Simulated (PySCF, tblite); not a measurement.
**C4H7BFO2 radical: geometry, infrared bands and EPR parameters**

What infrared bands and EPR parameters should C4H7BFO2 radical (`[CH2]C[C@@H]1OBO[C@@H]1F`) show?

The runs use tblite 0.8.0 and PySCF 2.14.0, with density-fitted response routines of our own; the level of theory stands in each step. All values are computed, except where a source is named. Atoms count from 0, in the outputs and in this text.

## 1. Starting geometry

15 atoms, charge 0, multiplicity 2; geometry from: force field or distance geometry start.

Bonds of the start (Å): C0–C1 1.52, C1–C2 1.55, C2–O3 1.42, O3–B4 1.45, B4–O5 1.45, O5–C6 1.39, C6–F7 1.38, C6–C2 1.55, C0–H8 1.11, C0–H9 1.11, C1–H10 1.10, C1–H11 1.12, C2–H12 1.12, B4–H13 1.18, C6–H14 1.11.

## 2. Optimising the geometry with GFN2-xTB

Job settings and geometry (Å):

```
{"job": {"kind": "relax", "xc": "GFN2-xTB", "basis": "xTB"}, "charge": 0, "multiplicity": 2}
C     -2.385600    -0.275700     0.621000
C     -1.112200    -0.730100    -0.063900
C      0.131900     0.012300     0.490200
O      0.016700     1.389400     0.180400
B      1.405100     1.708000    -0.066000
O      2.132500     0.605000    -0.668400
C      1.462400    -0.488100    -0.119700
F      1.274100    -1.434000    -1.104400
H     -2.344200    -0.449600     1.719300
H     -2.595200     0.798900     0.417300
H     -1.204100    -0.573100    -1.151300
H     -0.994300    -1.827200     0.132700
H      0.148800    -0.111100     1.605000
H      1.972800     2.323500     0.763200
H      2.086700    -0.940200     0.683000
```

The run is started by

```
$ OMP_NUM_THREADS=1 python probes_run.py task.json out
```

This one command runs all jobs of the session in turn.

**Question.** This job is followed by: GFN2-xTB harmonic vibrations, gas phase; UKS B3LYP, pcH-1 on B C F H O, non-relativistic, mean-field spin-orbit, GIAO. What will the session give for the following? strongest single infrared mode (GFN2-xTB); zero-point energy (GFN2-xTB); g(iso) (B3LYP); ⟨S²⟩; largest a(iso) (averaged by class); potential on the surface of density 0.002 e/bohr³, 1st and 99th percentile.

As calculated:

```
                                                                  quantity                  value
                                 strongest single infrared mode (GFN2-xTB)  1174 cm⁻¹, 194 km/mol
                                              zero-point energy (GFN2-xTB)          68.2 kcal/mol
                                                            g(iso) (B3LYP)                2.00263
                                                                      ⟨S²⟩     0.754 (exact 0.75)
                                        largest a(iso) (averaged by class)    13C on C0, 97.3 MHz
potential on the surface of density 0.002 e/bohr³, 1st and 99th percentile     -1.14 V and 1.36 V
```

In words: The optimisation took 67 steps and gained 1.754 eV; among the close pairs (by a distance rule), O3–B4 changed most, from 1.446 to 1.348 Å. No mode is imaginary among the 39: a minimum at this level. The strongest single mode, at 1174 cm⁻¹, has its largest shares on B4, O3 and H12 (the list is cut at 3 atoms). Unscaled tight-binding wavenumbers are off by several per cent, some by more. Its intensities can rank the bands wrongly. C0 carries the largest spin population, 1.08 e. The isotropic g lies 0.3 ppt above the free-electron value. These values are for one conformer; the search (at its own cheap level) found 2 more, at 0.20, 1.50 kcal/mol, and measured spectra average over such forms.

Wall time with 15 atoms in the input: PySCF, 33 s, on one thread of AMD EPYC 9B45. Time covers all that its run computed. The hosts were shared with other jobs, which can slow a run.
